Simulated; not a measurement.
# AcSe (antiNiAs): the equilibrium volume, part 2 of 2

Aim: the volume at which the pressure of AcSe (antiNiAs) vanishes. This structure was made by substitution into a known type, so it needn't be the compound's stable form.

DFT PBEsol, scalar-relativistic, plane waves, PAW. The steps go on from the part before.

## Step 7: The same volume on a finer mesh, shape and atoms relaxed

Input file input.yaml:

```yaml
crystal:
  lattice:
    - [4.3419858008, 0.0, 0.0]
    - [-2.1709929004, 3.7602700063, 0.0]
    - [0.0, 0.0, 7.5119060005]
  atoms:
    - { symbol: Ac, position: [0.3333333333, 0.6666666667, 0.25] }
    - { symbol: Ac, position: [0.6666666667, 0.3333333333, 0.75] }
    - { symbol: Se, position: [0.0, 0.0, 0.0] }
    - { symbol: Se, position: [0.0, 0.0, 0.5] }
basis:
  ecutwfc: 600
  ecutrho_ratio: 5
kpoints:
  mp_grid: { grid: [10, 10, 6] }
hamiltonian:
  xc: pbesol
scf:
  occupations: { method: gaussian, width: 0.05 }
output:
  forces: true
  stress: true
  eigenvalues: true
relax:
  f_tol: 0.01
  max_steps: 40
  cell: { stress_tol: 0.1, fix: [volume] }
```

Run with:

```
> dft run input.yaml --threads 4 --pin off --max-ram 8192MiB --backend cpu --events-out ev --progress --plain --runs-dir out
```

Output, cut to the lines that bear on the results:

```text
Warning: RAYON_NUM_THREADS=4 ignored (pool sized by the plan → 4); use --threads N
[...]
Pseudopotentials: kind: paw
Pseudopotential: Ac, paw, valence charge 21, recommended cutoff 590 eV (normal), Ac.paw
Pseudopotential: Se, paw, valence charge 16, recommended cutoff 420 eV (normal), Se.paw
Functional definition: PBEsol
[...]
Crystal: 4 atoms, lattice volume = 122.647 Å³
Basis set: ecut = 600 eV, 4117 PW (Γ), exchange–correlation on 80×80×144 points (8 copies of the dense FFT grid, shifted against one another)
Bands: 45, of which v1, the nominal top of the filled ones, is band 37 counted from 1 (36 counted from 0)
Symmetry: 24 space group operations
Space group: P63/mmc (ITA 194), of the structure as read, at distance tolerance 5.0e-5 Å
k-points: 56 of 600
[...]
  atom   3  Se    -0.00000000     0.00000000     0.00000000
  atom   4  Se     0.00000000     0.00000000     0.00000000
[...]
--- Stress (GPa, compression-positive) ---
       -0.185829       0.000000       0.000000
        0.000000      -0.185829       0.000000
        0.000000       0.000000      -0.271694
  P = ⅓ Tr σ = -0.2145 GPa (-2.145 kbar)
--- Band table (eV; the first three rows and the last of 56) ---
[...]
--- Relaxed structure (1 steps of the walk, 1 accepted, 1 SCFs on fresh bases) ---
  F+E_penalty+E_count = -42572.63663662 eV   max|allowed force component| = 7.401e-17 eV/Å   (the final SCF, on the basis selected at the relaxed cell)
  cell:  # Å, volume = 122.6472 Å³
    - [4.341985800762981, 0.0, 0.0]
    - [-2.1709929003814903, 3.7602700063320595, 0.0]
    - [0.0, 0.0, 7.5119060005]
  atoms:
    - { symbol: Ac, position: [0.33333333333333337, 0.6666666666666669, 0.25] }
    - { symbol: Ac, position: [0.6666666666666667, 0.33333333333333337, 0.7500000000000001] }
    - { symbol: Se, position: [0.0, 0.0, 0.0] }
    - { symbol: Se, position: [0.0, 0.0, 0.5] }
```

It took 52 s on 4 threads of an x86-64 CPU, shared host; peak memory 1 GiB.

How the relaxation went:

```tsv
step	energy from step 1 (meV/atom)	largest force component (eV/Å)	pressure (GPa)	volume (Å³/atom)
1	0.0	0.000	-0.21	30.662
2	0.0	0.000	-0.21	30.662
```

Step 1 is the start. Step 2 repeats the geometry before it on a plane-wave basis chosen anew for the final cell, which leaves the energy as it was. The run keeps the 24 symmetry operations that it found, so it can't reach a distortion that breaks them.

Read off: volume 30.662 Å³/atom, pressure -0.21 GPa, no gap.

## Step 8: Stepping to 30.539 Å³/atom, shape and atoms relaxed

Edit input.yaml of step 7 so:

```diff
@@ -2,5 +2,5 @@
   lattice:
-    - [4.3419858008, 0.0, 0.0]
-    - [-2.1709929004, 3.7602700063, 0.0]
-    - [0.0, 0.0, 7.5119060005]
+    - [4.3361887501, 0.0, 0.0]
+    - [-2.168094375, 3.7552496132, 0.0]
+    - [0.0, 0.0, 7.5018767416]
   atoms:
```

Run with:

```
> dft run input.yaml --threads 4 --pin off --max-ram 8192MiB --backend cpu --events-out ev --progress --plain --runs-dir out
```

Output, cut to the lines that bear on the results:

```text
Warning: RAYON_NUM_THREADS=4 ignored (pool sized by the plan → 4); use --threads N
[...]
[... 4 set-up lines as earlier in the session ...]
[...]
Crystal: 4 atoms, lattice volume = 122.157 Å³
Basis set: ecut = 600 eV, 4103 PW (Γ), exchange–correlation on 80×80×144 points (8 copies of the dense FFT grid, shifted against one another)
Bands: 45, of which v1, the nominal top of the filled ones, is band 37 counted from 1 (36 counted from 0)
[... 2 set-up lines as earlier in the session ...]
k-points: 56 of 600
[...]
  atom   3  Se     0.00000000     0.00000000     0.00000000
  atom   4  Se     0.00000000     0.00000000     0.00000000
[...]
--- Stress (GPa, compression-positive) ---
        0.065144      -0.000000       0.000000
        0.000000       0.065144       0.000000
        0.000000       0.000000       0.006264
  P = ⅓ Tr σ = 0.0455 GPa (0.455 kbar)
--- Band table (eV; the first three rows and the last of 56) ---
[...]
--- Relaxed structure (1 steps of the walk, 1 accepted, 1 SCFs on fresh bases) ---
  F+E_penalty+E_count = -42572.63689596 eV   max|allowed force component| = 1.203e-16 eV/Å   (the final SCF, on the basis selected at the relaxed cell)
  cell:  # Å, volume = 122.1566 Å³
    - [4.336188750105258, -2.8867545922612085e-11, 0.0]
    - [-2.168094375027629, 3.7552496132098803, 0.0]
    - [0.0, 0.0, 7.5018767416]
  atoms:
    - { symbol: Ac, position: [0.33333333333333326, 0.6666666666666667, 0.24999999999999997] }
    - { symbol: Ac, position: [0.6666666666666667, 0.3333333333333333, 0.75] }
    - { symbol: Se, position: [0.0, 0.0, 0.0] }
    - { symbol: Se, position: [0.0, 0.0, 0.49999999999999994] }
```

Run time: 54 s. Hardware: 4 threads of an x86-64 CPU, shared host; peak memory 1 GiB.

The steps of the relaxation:

```tsv
step	energy from step 1 (meV/atom)	largest force component (eV/Å)	pressure (GPa)	volume (Å³/atom)
1	0.0	0.000	0.05	30.539
2	0.0	0.000	0.05	30.539
```

Step 1 is the start. Step 2 repeats the geometry before it on a plane-wave basis chosen anew for the final cell, which leaves the energy as it was. The run keeps the 24 symmetry operations that it found, so it can't reach a distortion that breaks them.

Read off: volume 30.539 Å³/atom, pressure 0.05 GPa, a metal on this mesh.

## Step 9: The volume search in one table

```tsv
step	level	mesh	relaxed	volume (Å³/atom)	pressure (GPa)
2	PBEsol	4×4×4	nothing	34.103	-5.25
3	PBEsol	4×4×4	shape, atoms	34.103	-5.68
4	PBEsol	4×4×4	shape, atoms	32.812	-3.94
5	PBEsol	4×4×4	shape, atoms	31.171	-1.07
6	PBEsol	4×4×4	shape, atoms	30.662	-0.03
7	PBEsol	10×10×6	shape, atoms	30.662	-0.21
8	PBEsol	10×10×6	shape, atoms	30.539	0.05
```

The cell before and after:

| cell as typed | before | after | change |
| --- | --- | --- | --- |
| a (Å) | 4.835 | 4.336 | -10.3 % |
| b (Å) | 4.835 | 4.336 | -10.3 % |
| c (Å) | 6.738 | 7.502 | +11.3 % |
| volume (Å³/atom) | 34.103 | 30.539 | -10.4 % |
| shortest distance (Å) | 3.260 | 3.128 | -4.1 % |
| space group | P6_3/mmc | P6_3/mmc | same |

## Step 10: Results

What follows sums up all 2 parts. Changes of volume or cell count from the first structure of part 1.

```
         quantity                                                                       value
           volume                                                              30.539 Å³/atom
         pressure                                                                    0.05 GPa
conventional cell  a = 4.336 Å, b = 4.336 Å, c = 7.502 Å, α = 90.00°, β = 90.00°, γ = 120.00°
  gap on the mesh                                                                none (metal)
```

**Reading.** Over the 7 runs shown the cell moved from 34.10 to 30.54 Å³/atom, a change of -10.4 %, where the pressure is zero within 0.05 GPa. Relaxing shape and atoms at fixed volume gained 181 meV/atom in step 3. The shape changed strongly (edges by -10, -10, +11 %), so the end may no longer be the structure type named at the start. Spin–orbit coupling is left out, though the cell holds Ac; in elements this heavy it can shift levels and gaps by tenths of an eV.
